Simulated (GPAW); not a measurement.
# WS (Pm-3m) in GPAW: a series of runs, part 2 of 3

GPAW 26.7.0. The steps go on from the part before.

**4. Relaxation of cell and atoms, PBEsol, target pressure 5 GPa, at which the enthalpy is minimised**

Input file run.py:

```python
from ase.filters import FrechetCellFilter
from ase.io import read, write
from ase.optimize import BFGS
from ase.units import GPa
from gpaw import GPAW, PW, setup_paths

setup_paths.insert(0, '.')

atoms = read('POSCAR')

calc = GPAW(mode=PW(600),
            xc='PBEsol',
            kpts={'size': (9, 9, 9), 'gamma': True},
            occupations={'name': 'fermi-dirac', 'width': 0.05},
            nbands=20,
            convergence={'density': 1e-05, 'forces': 0.0001},
            maxiter=150,
            txt='gpaw.txt')
atoms.calc = calc
opt = BFGS(FrechetCellFilter(atoms, scalar_pressure=5 * GPa), trajectory='relax.traj', logfile='-')
done = opt.run(fmax=0.02, steps=60)
calc.write('gs.gpw')
write('result.traj', atoms)
print('Converged:', done)
print('Cell:', atoms.cell.cellpar().round(4))
print('Volume:', round(atoms.get_volume(), 4))
print(atoms.get_scaled_positions().round(5))
```

Input file POSCAR:

```
WS
1.0
    3.0078900000      0.0000000000      0.0000000000
    0.0000000000      3.0078900000      0.0000000000
    0.0000000000      0.0000000000      3.0078900000
W S
1 1
Direct
    0.5000000000      0.5000000000      0.5000000000
    0.0000000000      0.0000000000      0.0000000000
```

Potentials or basis: PAW data sets generated in the run's folder for this functional, pw.

The run is started by

```bash
$ gpaw-setup -f PBEsol S W
$ OMP_NUM_THREADS=1 python run.py
```

gpaw.txt:

```text
__  _  _
 | _ |_)|_||  |
 |__||  | ||/\| - 26.7.0

Input parameters:
  mode=PW(ecut=600.0),
  convergence={'density': 1e-05, 'forces': 0.0001},
  kpts=MonkhorstPack(size=(9, 9, 9), gamma=True),
  maxiter=150,
  nbands=20,
  occupations=Occupations(name='fermi-dirac', width=0.05),
  xc=XC(name='PBEsol')

Diagonalizing LCAO Hamiltonian
Converting LCAO to pw mode
   .------.
  /|      |
 * |      |
 | | W    |
 | .------.
 |/      /
 S------*

Atoms  # Å, Bohr magnetons
|   | symbol |        x |        y |        z |    initial magnetic moments |
|---|--------|----------|----------|----------|-----------------------------|
| 0 |      W | 1.503945 | 1.503945 | 1.503945 | ( 0.0000,  0.0000,  0.0000) |
| 1 |      S | 0.000000 | 0.000000 | 0.000000 | ( 0.0000,  0.0000,  0.0000) |

Unit cell  # Å
| periodic |        x |        y |        z |  lengths |    angles |
|----------|----------|----------|----------|----------|-----------|
|      yes | 3.007890 | 0.000000 | 0.000000 | 3.007890 | 90.000000 |
|      yes | 0.000000 | 3.007890 | 0.000000 | 3.007890 | 90.000000 |
|      yes | 0.000000 | 0.000000 | 3.007890 | 3.007890 | 90.000000 |

Number of symmetries: 48
Symmetry operations  # r_c * U_cc + t_c -> r_c
|    | kind |            matrix            |
|----|------|------------------------------|
|  0 |  E   |  1, 0, 0,  0, 1, 0,  0, 0, 1 |
|  1 |  σ   |  1, 0, 0,  0, 1, 0,  0, 0,-1 |
|  2 |  σ   |  1, 0, 0,  0, 0, 1,  0, 1, 0 |
|  3 |  C4  |  1, 0, 0,  0, 0, 1,  0,-1, 0 |
|  4 |  C4  |  1, 0, 0,  0, 0,-1,  0, 1, 0 |
|  5 |  σ   |  1, 0, 0,  0, 0,-1,  0,-1, 0 |
|  6 |  σ   |  1, 0, 0,  0,-1, 0,  0, 0, 1 |
|  7 |  C2  |  1, 0, 0,  0,-1, 0,  0, 0,-1 |
|  8 |  σ   |  0, 1, 0,  1, 0, 0,  0, 0, 1 |
[... 173 lines left out ...]
SCF iterations
|iter     | |      energy | eigst |  dens |force |
|---------|-|-------------|-------|-------|------|
|iter:   1| |  -16.739959 | +0.36 |       |      |
|iter:   2| |  -16.753807 | -1.81 | -1.40 |      |
|iter:   3| |  -16.723363 | -2.47 | -1.44 |      |
|iter:   4| |  -16.726132 | -3.58 | -1.92 |      |
|iter:   5| |  -16.725554c| -3.97 | -2.26 |      |
|iter:   6| |  -16.725579c| -4.99 | -2.66 |      |
|iter:   7| |  -16.725579c| -7.49c| -4.13 |      |
|iter:   8| |  -16.725579c| -8.41c| -4.51 |      |
|iter:   9| |  -16.725579c|-10.05c| -5.90c|      |
|iter:  10| |  -16.725579c|-10.55c| -6.35c|-25.01c|

Converged in 10 steps
Energy contributions relative to reference atoms: (reference = -449482.970504)

Energy contributions:
  Kinetic:           2.605195
  Coulomb:          -1.035867
  Zero:              0.014649
  External:          0.000000
  Xc:              -18.303146
  Entropy:          -0.012818
  Spinorbit:         0.000000
  ----------------------------
  Free energy:     -16.731988
  Extrapolated:    -16.725579
[... 28 lines left out ...]
No gap
No difference between direct/indirect transitions

Stress tensor  # eV/Ang^3
|         x |         y |        z |
|-----------|-----------|----------|
|  0.049070 | -0.000000 | 0.000000 |
| -0.000000 |  0.049070 | 0.000000 |
|  0.000000 |  0.000000 | 0.049070 |

Forces  # eV/Ang
|        x |        y |       z |
|----------|----------|---------|
| -0.00000 | -0.00000 | 0.00000 |  # W    0
|  0.00000 |  0.00000 | 0.00000 |  # S    1

Interpolating wave functions to new cell

           W

       S

Atoms  # Å, Bohr magnetons
|   | symbol |        x |        y |        z |    initial magnetic moments |
|---|--------|----------|----------|----------|-----------------------------|
| 0 |      W | 1.492256 | 1.492256 | 1.492256 | ( 0.0000,  0.0000,  0.0000) |
| 1 |      S | 0.000000 | 0.000000 | 0.000000 | ( 0.0000,  0.0000,  0.0000) |

Unit cell  # Å
| periodic |        x |        y |        z |  lengths |    angles |
|----------|----------|----------|----------|----------|-----------|
|      yes | 2.984513 | 0.000000 | 0.000000 | 2.984513 | 90.000000 |
|      yes | 0.000000 | 2.984513 | 0.000000 | 2.984513 | 90.000000 |
|      yes | 0.000000 | 0.000000 | 2.984513 | 2.984513 | 90.000000 |

Number of symmetries: 48
Symmetry operations  # r_c * U_cc + t_c -> r_c
|    | kind |            matrix            |
|----|------|------------------------------|
|  0 |  E   |  1, 0, 0,  0, 1, 0,  0, 0, 1 |
|  1 |  σ   |  1, 0, 0,  0, 1, 0,  0, 0,-1 |
|  2 |  σ   |  1, 0, 0,  0, 0, 1,  0, 1, 0 |
|  3 |  C4  |  1, 0, 0,  0, 0, 1,  0,-1, 0 |
|  4 |  C4  |  1, 0, 0,  0, 0,-1,  0, 1, 0 |
|  5 |  σ   |  1, 0, 0,  0, 0,-1,  0,-1, 0 |
|  6 |  σ   |  1, 0, 0,  0,-1, 0,  0, 0, 1 |
|  7 |  C2  |  1, 0, 0,  0,-1, 0,  0, 0,-1 |
|  8 |  σ   |  0, 1, 0,  1, 0, 0,  0, 0, 1 |
[... 229 lines left out ...]
No gap
No difference between direct/indirect transitions

Stress tensor  # eV/Ang^3
|        x |        y |        z |
|----------|----------|----------|
| 0.013218 | 0.000000 | 0.000000 |
| 0.000000 | 0.013218 | 0.000000 |
| 0.000000 | 0.000000 | 0.013218 |

Forces  # eV/Ang
|        x |        y |        z |
|----------|----------|----------|
|  0.00000 |  0.00000 |  0.00000 |  # W    0
| -0.00000 | -0.00000 | -0.00000 |  # S    1

Interpolating wave functions to new cell

           W

       S

Atoms  # Å, Bohr magnetons
|   | symbol |         x |         y |        z |    initial magnetic moments |
|---|--------|-----------|-----------|----------|-----------------------------|
| 0 |      W |  1.478618 |  1.478618 | 1.478618 | ( 0.0000,  0.0000,  0.0000) |
| 1 |      S | -0.000000 | -0.000000 | 0.000000 | ( 0.0000,  0.0000,  0.0000) |

Unit cell  # Å
| periodic |         x |         y |        z |  lengths |    angles |
|----------|-----------|-----------|----------|----------|-----------|
|      yes |  2.957236 | -0.000000 | 0.000000 | 2.957236 | 90.000000 |
|      yes |  0.000000 |  2.957236 | 0.000000 | 2.957236 | 90.000000 |
|      yes | -0.000000 |  0.000000 | 2.957236 | 2.957236 | 90.000000 |

Number of symmetries: 48
Symmetry operations  # r_c * U_cc + t_c -> r_c
|    | kind |            matrix            |
|----|------|------------------------------|
|  0 |  E   |  1, 0, 0,  0, 1, 0,  0, 0, 1 |
|  1 |  σ   |  1, 0, 0,  0, 1, 0,  0, 0,-1 |
|  2 |  σ   |  1, 0, 0,  0, 0, 1,  0, 1, 0 |
|  3 |  C4  |  1, 0, 0,  0, 0, 1,  0,-1, 0 |
|  4 |  C4  |  1, 0, 0,  0, 0,-1,  0, 1, 0 |
|  5 |  σ   |  1, 0, 0,  0, 0,-1,  0,-1, 0 |
|  6 |  σ   |  1, 0, 0,  0,-1, 0,  0, 0, 1 |
|  7 |  C2  |  1, 0, 0,  0,-1, 0,  0, 0,-1 |
|  8 |  σ   |  0, 1, 0,  1, 0, 0,  0, 0, 1 |
[... 229 lines left out ...]
No gap
No difference between direct/indirect transitions

Stress tensor  # eV/Ang^3
|         x |         y |         z |
|-----------|-----------|-----------|
| -0.034321 |  0.000000 |  0.000000 |
|  0.000000 | -0.034321 |  0.000000 |
|  0.000000 |  0.000000 | -0.034321 |

Forces  # eV/Ang
|        x |        y |       z |
|----------|----------|---------|
|  0.00000 | -0.00000 | 0.00000 |  # W    0
| -0.00000 | -0.00000 | 0.00000 |  # S    1

Interpolating wave functions to new cell

           W

       S

Atoms  # Å, Bohr magnetons
|   | symbol |         x |         y |        z |    initial magnetic moments |
|---|--------|-----------|-----------|----------|-----------------------------|
| 0 |      W |  1.479485 |  1.479485 | 1.479485 | ( 0.0000,  0.0000,  0.0000) |
| 1 |      S | -0.000000 | -0.000000 | 0.000000 | ( 0.0000,  0.0000,  0.0000) |

Unit cell  # Å
| periodic |         x |         y |        z |  lengths |    angles |
|----------|-----------|-----------|----------|----------|-----------|
|      yes |  2.958970 | -0.000000 | 0.000000 | 2.958970 | 90.000000 |
|      yes |  0.000000 |  2.958970 | 0.000000 | 2.958970 | 90.000000 |
|      yes | -0.000000 |  0.000000 | 2.958970 | 2.958970 | 90.000000 |

Number of symmetries: 48
Symmetry operations  # r_c * U_cc + t_c -> r_c
|    | kind |            matrix            |
|----|------|------------------------------|
|  0 |  E   |  1, 0, 0,  0, 1, 0,  0, 0, 1 |
|  1 |  σ   |  1, 0, 0,  0, 1, 0,  0, 0,-1 |
|  2 |  σ   |  1, 0, 0,  0, 0, 1,  0, 1, 0 |
|  3 |  C4  |  1, 0, 0,  0, 0, 1,  0,-1, 0 |
|  4 |  C4  |  1, 0, 0,  0, 0,-1,  0, 1, 0 |
|  5 |  σ   |  1, 0, 0,  0, 0,-1,  0,-1, 0 |
|  6 |  σ   |  1, 0, 0,  0,-1, 0,  0, 0, 1 |
|  7 |  C2  |  1, 0, 0,  0,-1, 0,  0, 0,-1 |
|  8 |  σ   |  0, 1, 0,  1, 0, 0,  0, 0, 1 |
[... 173 lines left out ...]
SCF iterations
|iter     | |      energy | eigst |  dens |force |
|---------|-|-------------|-------|-------|------|
|iter:   1| |  -16.738682 | -3.63 |       |      |
|iter:   2| |  -16.738666 | -6.49 | -3.03 |      |
|iter:   3| |  -16.738587c| -5.52 | -3.07 |      |
|iter:   4| |  -16.738589c| -6.88 | -3.90 |      |
|iter:   5| |  -16.738590c| -7.92c| -4.47 |      |
|iter:   6| |  -16.738590c| -7.64c| -4.80 |      |
|iter:   7| |  -16.738590c| -8.85c| -5.59c|      |
|iter:   8| |  -16.738590c| -9.74c| -5.95c|-25.06c|

Converged in 8 steps
Energy contributions relative to reference atoms: (reference = -449482.970504)

Energy contributions:
  Kinetic:          11.865948
  Coulomb:          -8.503747
  Zero:              0.001036
  External:          0.000000
  Xc:              -20.094996
  Entropy:          -0.013662
  Spinorbit:         0.000000
  ----------------------------
  Free energy:     -16.745421
  Extrapolated:    -16.738590
[... 28 lines left out ...]
No gap
No difference between direct/indirect transitions

Stress tensor  # eV/Ang^3
|         x |         y |         z |
|-----------|-----------|-----------|
| -0.031106 |  0.000000 |  0.000000 |
|  0.000000 | -0.031106 |  0.000000 |
|  0.000000 |  0.000000 | -0.031106 |

Forces  # eV/Ang
|       x |        y |       z |
|---------|----------|---------|
| 0.00000 |  0.00000 | 0.00000 |  # W    0
| 0.00000 | -0.00000 | 0.00000 |  # S    1

# Writing to gs.gpw (mode='')
```

Run time: 52 s. Hardware: 1 thread of Arm Neoverse V1, shared host; peak memory 0.19 GiB.

What came out:

- Free energy: -16.7454 eV
- Relaxed volume: 12.95 Å³/atom
- Relaxed cell: a = 2.959 Å, b = 2.959 Å, c = 2.959 Å, α = 90.00°, β = 90.00°, γ = 90.00°
- Space group after relaxing (to 0.05 Å): Pm-3m (No. 221)
- Energy change on relaxing (the enthalpy is what falls): -6.5 meV/atom
- Ionic steps: 4
- Pressure after relaxing: 5.0 GPa
- Band gap on the k mesh: none (metal or under the smearing width)

Step by step:
| step | energy change (eV) | largest force (eV/Å) | pressure (GPa) | volume (Å³) |
| --- | --- | --- | --- | --- |
| 1 | 0.0000 | 0.0000 | -7.86 | 27.21 |
| 2 | -0.0193 | 0.0000 | -2.12 | 26.58 |
| 3 | -0.0115 | 0.0000 | 5.50 | 25.86 |
| 4 | -0.0130 | 0.0000 | 4.98 | 25.91 |

Final structure:
```xyz
2
Lattice="2.9590 0.0000 0.0000 0.0000 2.9590 0.0000 0.0000 0.0000 2.9590" Properties=species:S:1:pos:R:3 pbc="T T T"
W     1.4795    1.4795    1.4795
S     0.0000    0.0000    0.0000
```

Caveat: the real-space grid changes only in steps as the cell moves. The run has no spin-orbit coupling, so splittings on W are missing.

(Continued in part 3 of 3.)
